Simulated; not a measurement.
**LaRe (CsCl type): from the first guess to the electronic structure**

What volume does LaRe (CsCl type) take, and is it a metal or an insulator at this level? The pressure is brought towards zero step by step, and the electronic structure follows. The cell was built by placing the elements on the sites of a structure type; the runs don't test whether it is the stable form.

Method: DFT r²SCAN, scalar-relativistic, plane waves, PAW (the target; the first runs use scalar-relativistic PBE).

### Step 1. Starting point

It takes space group Pm-3m (No. 221, cubic). Conventional cell: a = 3.652 Å, b = 3.652 Å, c = 3.652 Å, α = 90.00°, β = 90.00°, γ = 90.00°. La (site symmetry m-3m) is surrounded by 8 Re at 3.16 Å. Re (site symmetry m-3m) is surrounded by 8 La at 3.16 Å.

As a file:

```xyz
2
Lattice="3.6520 0.0000 0.0000 0.0000 3.6520 0.0000 0.0000 0.0000 3.6520" Properties=species:S:1:pos:R:3 pbc="T T T"
La    0.0000    0.0000    0.0000
Re    1.8260    1.8260    1.8260
```

### Step 2. At the starting volume (PBE, 6×6×6 mesh)

File input.yaml:

```yaml
crystal:
  lattice:
    - [3.6519724124, 0.0, 0.0]
    - [0.0, 3.6519724124, 0.0]
    - [0.0, 0.0, 3.6519724124]
  atoms:
    - { symbol: La, position: [0.0, 0.0, 0.0] }
    - { symbol: Re, position: [0.5, 0.5, 0.5] }
basis:
  ecutwfc: 420
  ecutrho_ratio: 4
kpoints:
  mp_grid: { grid: [6, 6, 6] }
hamiltonian:
  xc: pbe
scf:
  occupations: { method: gaussian, width: 0.05 }
output:
  forces: true
  stress: true
  eigenvalues: true
```

The run is started by

```console
$ dft run input.yaml --threads 2 --pin off --max-ram 2662MiB --backend cpu --events-out ev --progress --plain --runs-dir out
```

Log, shortened:

```text
Warning: RAYON_NUM_THREADS=2 ignored (pool sized by the plan → 2); use --threads N
[...]
Pseudopotentials: kind: paw
Pseudopotential: La, paw, valence charge 11, recommended cutoff 420 eV (normal), La.paw
Pseudopotential: Re, paw, valence charge 15, recommended cutoff 420 eV (normal), Re.paw
Functional definition: PBE
[...]
Crystal: 2 atoms, lattice volume = 48.706 Å³
Basis set: ecut = 420 eV, 949 PW (Γ), exchange–correlation on 50×50×50 points (8 copies of the dense FFT grid, shifted against one another)
Bands: 17, of which v1, the nominal top of the filled ones, is band 13 counted from 1 (12 counted from 0)
Symmetry: 48 space group operations
Space group: Pm-3m (ITA 221), of the structure as read, at distance tolerance 3.7e-5 Å
k-points: 20 of 216
[...]
SCF iter   1: F=—  HF=-17116.401510 eV  |F-HF|=—  |Δ(HF+E_count)|=         —  Δρ=5.76e-3  dr2=1.31e-2  ethr=1.77e-3  ⟨swp⟩=3.5  Hψ=1378  notcnv=0
[...]
SCF iter   6: F=-17116.400320 eV  HF=-17116.400320 eV  |F-HF|=5.71e-9  |Δ(HF+E_count)|=   7.14e-8  Δρ=6.46e-6  dr2=1.46e-8  ethr=3.85e-10  ⟨swp⟩=7.0  Hψ=1610  notcnv=0
[...]
SCF converged after 6 iterations
Free energy (F): -17116.400320 eV
[...]
E sigma→0 (E₀):  -17116.396060 eV
Entropy (-TS):   -0.008520 eV (-4.260 meV/atom)
Fermi energy:    14.881979 eV
[...]
--- Forces (eV/Å), atoms counted from 1 ---
  atom   1  La    -0.00000000     0.00000000    -0.00000000
  atom   2  Re    -0.00000000    -0.00000000     0.00000000
[...]
--- Stress (GPa, compression-positive) ---
       -4.200710       0.000000       0.000000
        0.000000      -4.200710       0.000000
        0.000000       0.000000      -4.200710
  P = ⅓ Tr σ = -4.2007 GPa (-42.007 kbar)
--- Band table (eV; the first three rows and the last of 20) ---
  k-point 0: bands = ["-64.0547", "-25.9471", "-25.9471", "-25.9471", "-16.4570", "0.1753", "0.1753", "0.1753", "9.9976", "12.0625", "12.0625", "14.9131", "14.9131", "14.9131", "18.2287", "18.2287", "18.2287"]
[...]
```

Wall time 0.74 s (2 threads of Arm Neoverse V2, shared host); peak memory 0.31 GiB.

Result: volume 24.353 Å³/atom, pressure -4.20 GPa, no gap.

### Step 3. Next volume: 23.671 Å³/atom (PBE, 6×6×6 mesh)

input.yaml: that of step 2 with these lines changed.

```diff
@@ -2,5 +2,5 @@
   lattice:
-    - [3.6519724124, 0.0, 0.0]
-    - [0.0, 3.6519724124, 0.0]
-    - [0.0, 0.0, 3.6519724124]
+    - [3.6175582932, 0.0, 0.0]
+    - [0.0, 3.6175582932, 0.0]
+    - [0.0, 0.0, 3.6175582932]
   atoms:
```

The run is started by

```console
$ dft run input.yaml --threads 2 --pin off --max-ram 2662MiB --backend cpu --events-out ev --progress --plain --runs-dir out
```

Log, shortened:

```text
Warning: RAYON_NUM_THREADS=2 ignored (pool sized by the plan → 2); use --threads N
[...]
Pseudopotentials: kind: paw
Pseudopotential: La, paw, valence charge 11, recommended cutoff 420 eV (normal), La.paw
Pseudopotential: Re, paw, valence charge 15, recommended cutoff 420 eV (normal), Re.paw
Functional definition: PBE
[...]
Crystal: 2 atoms, lattice volume = 47.342 Å³
Basis set: ecut = 420 eV, 925 PW (Γ), exchange–correlation on 50×50×50 points (8 copies of the dense FFT grid, shifted against one another)
Bands: 17, of which v1, the nominal top of the filled ones, is band 13 counted from 1 (12 counted from 0)
Symmetry: 48 space group operations
Space group: Pm-3m (ITA 221), of the structure as read, at distance tolerance 3.6e-5 Å
k-points: 20 of 216
[...]
SCF iter   1: F=—  HF=-17116.429254 eV  |F-HF|=—  |Δ(HF+E_count)|=         —  Δρ=6.45e-3  dr2=2.02e-2  ethr=1.77e-3  ⟨swp⟩=3.6  Hψ=1393  notcnv=0
[...]
SCF iter   6: F=-17116.426891 eV  HF=-17116.426891 eV  |F-HF|=1.22e-9  |Δ(HF+E_count)|=   4.17e-8  Δρ=6.97e-6  dr2=1.89e-8  ethr=3.85e-10  ⟨swp⟩=7.4  Hψ=1650  notcnv=0
[...]
SCF converged after 6 iterations
Free energy (F): -17116.426891 eV
[...]
E sigma→0 (E₀):  -17116.422914 eV
Entropy (-TS):   -0.007954 eV (-3.977 meV/atom)
Fermi energy:    15.397635 eV
[...]
--- Forces (eV/Å), atoms counted from 1 ---
  atom   1  La    -0.00000000    -0.00000000     0.00000000
  atom   2  Re     0.00000000    -0.00000000    -0.00000000
[...]
--- Stress (GPa, compression-positive) ---
       -1.967048       0.000000       0.000000
       -0.000000      -1.967048       0.000000
        0.000000       0.000000      -1.967048
  P = ⅓ Tr σ = -1.9670 GPa (-19.670 kbar)
--- Band table (eV; the first three rows and the last of 20) ---
  k-point 0: bands = ["-63.5288", "-25.4282", "-25.4282", "-25.4282", "-15.8973", "0.7594", "0.7594", "0.7594", "10.4818", "12.4343", "12.4343", "15.4059", "15.4059", "15.4059", "18.8074", "18.8074", "18.8074"]
[...]
```

It took 0.74 s on 2 threads of Arm Neoverse V2, shared host; peak memory 0.31 GiB.

Read off: volume 23.671 Å³/atom, pressure -1.97 GPa, no gap.

### Step 4. Next volume: 23.148 Å³/atom (PBE, 6×6×6 mesh)

input.yaml: that of step 3 with these lines changed.

```diff
@@ -2,5 +2,5 @@
   lattice:
-    - [3.6175582932, 0.0, 0.0]
-    - [0.0, 3.6175582932, 0.0]
-    - [0.0, 0.0, 3.6175582932]
+    - [3.5907414661, 0.0, 0.0]
+    - [0.0, 3.5907414661, 0.0]
+    - [0.0, 0.0, 3.5907414661]
   atoms:
```

The run is started by

```console
$ dft run input.yaml --threads 2 --pin off --max-ram 2662MiB --backend cpu --events-out ev --progress --plain --runs-dir out
```

Log, shortened:

```text
Warning: RAYON_NUM_THREADS=2 ignored (pool sized by the plan → 2); use --threads N
[...]
Pseudopotentials: kind: paw
Pseudopotential: La, paw, valence charge 11, recommended cutoff 420 eV (normal), La.paw
Pseudopotential: Re, paw, valence charge 15, recommended cutoff 420 eV (normal), Re.paw
Functional definition: PBE
[...]
Crystal: 2 atoms, lattice volume = 46.297 Å³
Basis set: ecut = 420 eV, 925 PW (Γ), exchange–correlation on 50×50×50 points (8 copies of the dense FFT grid, shifted against one another)
Bands: 17, of which v1, the nominal top of the filled ones, is band 13 counted from 1 (12 counted from 0)
Symmetry: 48 space group operations
Space group: Pm-3m (ITA 221), of the structure as read, at distance tolerance 3.6e-5 Å
k-points: 20 of 216
[...]
SCF iter   1: F=—  HF=-17116.437099 eV  |F-HF|=—  |Δ(HF+E_count)|=         —  Δρ=7.03e-3  dr2=2.77e-2  ethr=1.77e-3  ⟨swp⟩=3.6  Hψ=1398  notcnv=0
[...]
SCF iter   6: F=-17116.433360 eV  HF=-17116.433360 eV  |F-HF|=4.70e-9  |Δ(HF+E_count)|=   4.15e-8  Δρ=6.61e-6  dr2=1.47e-8  ethr=3.85e-10  ⟨swp⟩=7.8  Hψ=1668  notcnv=0
[...]
SCF converged after 6 iterations
Free energy (F): -17116.433360 eV
[...]
E sigma→0 (E₀):  -17116.429004 eV
Entropy (-TS):   -0.008712 eV (-4.356 meV/atom)
Fermi energy:    15.814896 eV
[...]
--- Forces (eV/Å), atoms counted from 1 ---
  atom   1  La    -0.00000000     0.00000000     0.00000000
  atom   2  Re     0.00000000     0.00000000     0.00000000
[...]
--- Stress (GPa, compression-positive) ---
        0.010599       0.000000       0.000000
       -0.000000       0.010599      -0.000000
        0.000000      -0.000000       0.010599
  P = ⅓ Tr σ = 0.0106 GPa (0.106 kbar)
--- Band table (eV; the first three rows and the last of 20) ---
  k-point 0: bands = ["-63.1054", "-25.0107", "-25.0107", "-25.0107", "-15.4517", "1.2265", "1.2265", "1.2265", "10.8761", "12.7324", "12.7324", "15.8022", "15.8022", "15.8022", "19.2699", "19.2699", "19.2699"]
[...]
```

Wall time 0.73 s (2 threads of Arm Neoverse V2, shared host); peak memory 0.31 GiB.

This gives: volume 23.148 Å³/atom, pressure 0.01 GPa, no gap.

### Step 5. First run at r²SCAN

input.yaml: that of step 4 with these lines changed.

```diff
@@ -9,8 +9,8 @@
 basis:
-  ecutwfc: 420
+  ecutwfc: 500
   ecutrho_ratio: 4
 kpoints:
-  mp_grid: { grid: [6, 6, 6] }
+  mp_grid: { grid: [10, 10, 10] }
 hamiltonian:
-  xc: pbe
+  xc: r2scan
 scf:
```

The run is started by

```console
$ dft run input.yaml --threads 2 --pin off --max-ram 2662MiB --backend cpu --events-out ev --progress --plain --runs-dir out
```

Log, shortened:

```text
Warning: RAYON_NUM_THREADS=2 ignored (pool sized by the plan → 2); use --threads N
[...]
Pseudopotentials: kind: paw
Pseudopotential: La, paw, valence charge 11, recommended cutoff 500 eV (meta_gga), La.paw
Pseudopotential: Re, paw, valence charge 15, recommended cutoff 500 eV (meta_gga), Re.paw
Functional definition: r2SCAN
[...]
Crystal: 2 atoms, lattice volume = 46.297 Å³
Basis set: ecut = 500 eV, 1189 PW (Γ), exchange–correlation on 108×108×108 points (64 copies of the dense FFT grid, shifted against one another)
Bands: 17, of which v1, the nominal top of the filled ones, is band 13 counted from 1 (12 counted from 0)
Symmetry: 48 space group operations
Space group: Pm-3m (ITA 221), of the structure as read, at distance tolerance 3.6e-5 Å
k-points: 56 of 1000
[...]
SCF iter   1: F=—  HF=-17143.663047 eV  |F-HF|=—  |Δ(HF+E_count)|=         —  Δρ=2.18e-2  dr2=3.75e-1  dr2_τ=6.96e-2  ethr=1.77e-3  ⟨swp⟩=4.6  Hψ=4096  notcnv=0
[...]
SCF iter   7: F=-17143.708559 eV  HF=-17143.708559 eV  |F-HF|=5.60e-8  |Δ(HF+E_count)|=   6.08e-7  Δρ=9.64e-6  dr2=3.05e-8  dr2_τ=1.62e-9  ethr=3.85e-10  ⟨swp⟩=7.6  Hψ=5263  notcnv=0
[...]
SCF converged after 7 iterations
Free energy (F): -17143.708559 eV
[...]
E sigma→0 (E₀):  -17143.706096 eV
Entropy (-TS):   -0.004927 eV (-2.464 meV/atom)
Fermi energy:    15.799881 eV
[...]
--- Forces (eV/Å), atoms counted from 1 ---
  atom   1  La     0.00000000    -0.00000000    -0.00000000
  atom   2  Re     0.00000000    -0.00000000     0.00000000
[...]
--- Stress (GPa, compression-positive) ---
       -1.339774       0.000000       0.000000
       -0.000000      -1.339774      -0.000000
        0.000000       0.000000      -1.339774
  P = ⅓ Tr σ = -1.3398 GPa (-13.398 kbar)
--- Band table (eV; the first three rows and the last of 56) ---
  k-point 0: bands = ["-64.9184", "-26.2243", "-26.2243", "-26.2243", "-16.5901", "0.5063", "0.5063", "0.5063", "10.6709", "12.6692", "12.6692", "15.7098", "15.7098", "15.7098", "19.6737", "19.6737", "19.6737"]
[...]
```

Wall time 3.9 s (2 threads of Arm Neoverse V2, shared host); peak memory 0.45 GiB.

Result: volume 23.148 Å³/atom, pressure -1.34 GPa, a metal on this mesh.

### Step 6. Stepping to 22.942 Å³/atom

input.yaml: that of step 5 with these lines changed.

```diff
@@ -2,5 +2,5 @@
   lattice:
-    - [3.5907414661, 0.0, 0.0]
-    - [0.0, 3.5907414661, 0.0]
-    - [0.0, 0.0, 3.5907414661]
+    - [3.5800188534, 0.0, 0.0]
+    - [0.0, 3.5800188534, 0.0]
+    - [0.0, 0.0, 3.5800188534]
   atoms:
```

The run is started by

```console
$ dft run input.yaml --threads 2 --pin off --max-ram 2662MiB --backend cpu --events-out ev --progress --plain --runs-dir out
```

Log, shortened:

```text
Warning: RAYON_NUM_THREADS=2 ignored (pool sized by the plan → 2); use --threads N
[...]
Pseudopotentials: kind: paw
Pseudopotential: La, paw, valence charge 11, recommended cutoff 500 eV (meta_gga), La.paw
Pseudopotential: Re, paw, valence charge 15, recommended cutoff 500 eV (meta_gga), Re.paw
Functional definition: r2SCAN
[...]
Crystal: 2 atoms, lattice volume = 45.883 Å³
Basis set: ecut = 500 eV, 1189 PW (Γ), exchange–correlation on 108×108×108 points (64 copies of the dense FFT grid, shifted against one another)
Bands: 17, of which v1, the nominal top of the filled ones, is band 13 counted from 1 (12 counted from 0)
Symmetry: 48 space group operations
Space group: Pm-3m (ITA 221), of the structure as read, at distance tolerance 3.6e-5 Å
k-points: 56 of 1000
[...]
SCF iter   1: F=—  HF=-17143.665375 eV  |F-HF|=—  |Δ(HF+E_count)|=         —  Δρ=2.20e-2  dr2=3.81e-1  dr2_τ=7.11e-2  ethr=1.77e-3  ⟨swp⟩=4.6  Hψ=4111  notcnv=0
[...]
SCF iter   7: F=-17143.710966 eV  HF=-17143.710966 eV  |F-HF|=2.76e-10  |Δ(HF+E_count)|=   4.01e-8  Δρ=3.41e-6  dr2=4.40e-9  dr2_τ=2.43e-10  ethr=2.08e-10  ⟨swp⟩=3.2  Hψ=3499  notcnv=0
[...]
SCF converged after 7 iterations
Free energy (F): -17143.710966 eV
[...]
E sigma→0 (E₀):  -17143.708564 eV
Entropy (-TS):   -0.004804 eV (-2.402 meV/atom)
Fermi energy:    15.969476 eV
[...]
--- Forces (eV/Å), atoms counted from 1 ---
  atom   1  La    -0.00000000     0.00000000    -0.00000000
  atom   2  Re     0.00000000    -0.00000000     0.00000000
[...]
--- Stress (GPa, compression-positive) ---
       -0.525059      -0.000000       0.000000
       -0.000000      -0.525059       0.000000
        0.000000      -0.000000      -0.525059
  P = ⅓ Tr σ = -0.5251 GPa (-5.251 kbar)
--- Band table (eV; the first three rows and the last of 56) ---
  k-point 0: bands = ["-64.7469", "-26.0555", "-26.0555", "-26.0555", "-16.4092", "0.6965", "0.6965", "0.6965", "10.8352", "12.7877", "12.7877", "15.8701", "15.8701", "15.8701", "19.8619", "19.8619", "19.8619"]
[...]
```

Wall time 4.2 s (2 threads of Arm Neoverse V2, shared host); peak memory 0.45 GiB.

In short: volume 22.942 Å³/atom, pressure -0.53 GPa, no gap.

### Step 7. Stepping to 22.814 Å³/atom

input.yaml: that of step 6 with these lines changed.

```diff
@@ -2,5 +2,5 @@
   lattice:
-    - [3.5800188534, 0.0, 0.0]
-    - [0.0, 3.5800188534, 0.0]
-    - [0.0, 0.0, 3.5800188534]
+    - [3.5733472286, 0.0, 0.0]
+    - [0.0, 3.5733472286, 0.0]
+    - [0.0, 0.0, 3.5733472286]
   atoms:
```

The run is started by

```console
$ dft run input.yaml --threads 2 --pin off --max-ram 2662MiB --backend cpu --events-out ev --progress --plain --runs-dir out
```

Log, shortened:

```text
Warning: RAYON_NUM_THREADS=2 ignored (pool sized by the plan → 2); use --threads N
[...]
Pseudopotentials: kind: paw
Pseudopotential: La, paw, valence charge 11, recommended cutoff 500 eV (meta_gga), La.paw
Pseudopotential: Re, paw, valence charge 15, recommended cutoff 500 eV (meta_gga), Re.paw
Functional definition: r2SCAN
[...]
Crystal: 2 atoms, lattice volume = 45.627 Å³
Basis set: ecut = 500 eV, 1189 PW (Γ), exchange–correlation on 108×108×108 points (64 copies of the dense FFT grid, shifted against one another)
Bands: 17, of which v1, the nominal top of the filled ones, is band 13 counted from 1 (12 counted from 0)
Symmetry: 48 space group operations
Space group: Pm-3m (ITA 221), of the structure as read, at distance tolerance 3.6e-5 Å
k-points: 56 of 1000
[...]
SCF iter   1: F=—  HF=-17143.665718 eV  |F-HF|=—  |Δ(HF+E_count)|=         —  Δρ=2.21e-2  dr2=3.85e-1  dr2_τ=7.20e-2  ethr=1.77e-3  ⟨swp⟩=4.6  Hψ=4099  notcnv=0
[...]
SCF iter   7: F=-17143.711387 eV  HF=-17143.711387 eV  |F-HF|=3.93e-10  |Δ(HF+E_count)|=   3.30e-8  Δρ=3.79e-6  dr2=5.81e-9  dr2_τ=2.97e-10  ethr=3.05e-10  ⟨swp⟩=3.1  Hψ=3407  notcnv=0
[...]
SCF converged after 7 iterations
Free energy (F): -17143.711387 eV
[...]
E sigma→0 (E₀):  -17143.709026 eV
Entropy (-TS):   -0.004721 eV (-2.361 meV/atom)
Fermi energy:    16.075711 eV
[...]
--- Forces (eV/Å), atoms counted from 1 ---
  atom   1  La    -0.00000000     0.00000000     0.00000000
  atom   2  Re     0.00000000     0.00000000     0.00000000
[...]
--- Stress (GPa, compression-positive) ---
        0.002936      -0.000000       0.000000
        0.000000       0.002936      -0.000000
       -0.000000       0.000000       0.002936
  P = ⅓ Tr σ = 0.0029 GPa (0.029 kbar)
--- Band table (eV; the first three rows and the last of 56) ---
  k-point 0: bands = ["-64.6393", "-25.9497", "-25.9497", "-25.9497", "-16.2960", "0.8157", "0.8157", "0.8157", "10.9386", "12.8620", "12.8620", "15.9706", "15.9706", "15.9706", "19.9798", "19.9798", "19.9798"]
[...]
```

Run time: 4 s. Hardware: 2 threads of Arm Neoverse V2, shared host; peak memory 0.44 GiB.

This gives: volume 22.814 Å³/atom, pressure 0.00 GPa, no gap.

### Step 8. Pressure against volume so far

```csv
step,level,mesh,relaxed,volume (Å³/atom),pressure (GPa)
2,PBE,6×6×6,nothing,24.353,-4.20
3,PBE,6×6×6,nothing,23.671,-1.97
4,PBE,6×6×6,nothing,23.148,0.01
5,r²SCAN,10×10×10,nothing,23.148,-1.34
6,r²SCAN,10×10×10,nothing,22.942,-0.53
7,r²SCAN,10×10×10,nothing,22.814,0.00
```

The cell before and after:

| cell as typed | before | after | change |
| --- | --- | --- | --- |
| a (Å) | 3.652 | 3.573 | -2.2 % |
| b (Å) | 3.652 | 3.573 | -2.2 % |
| c (Å) | 3.652 | 3.573 | -2.2 % |
| volume (Å³/atom) | 24.353 | 22.814 | -6.3 % |
| shortest distance (Å) | 3.163 | 3.095 | -2.2 % |
| space group | Pm-3m | Pm-3m | same |

(Part 1 of 2 ends here.)
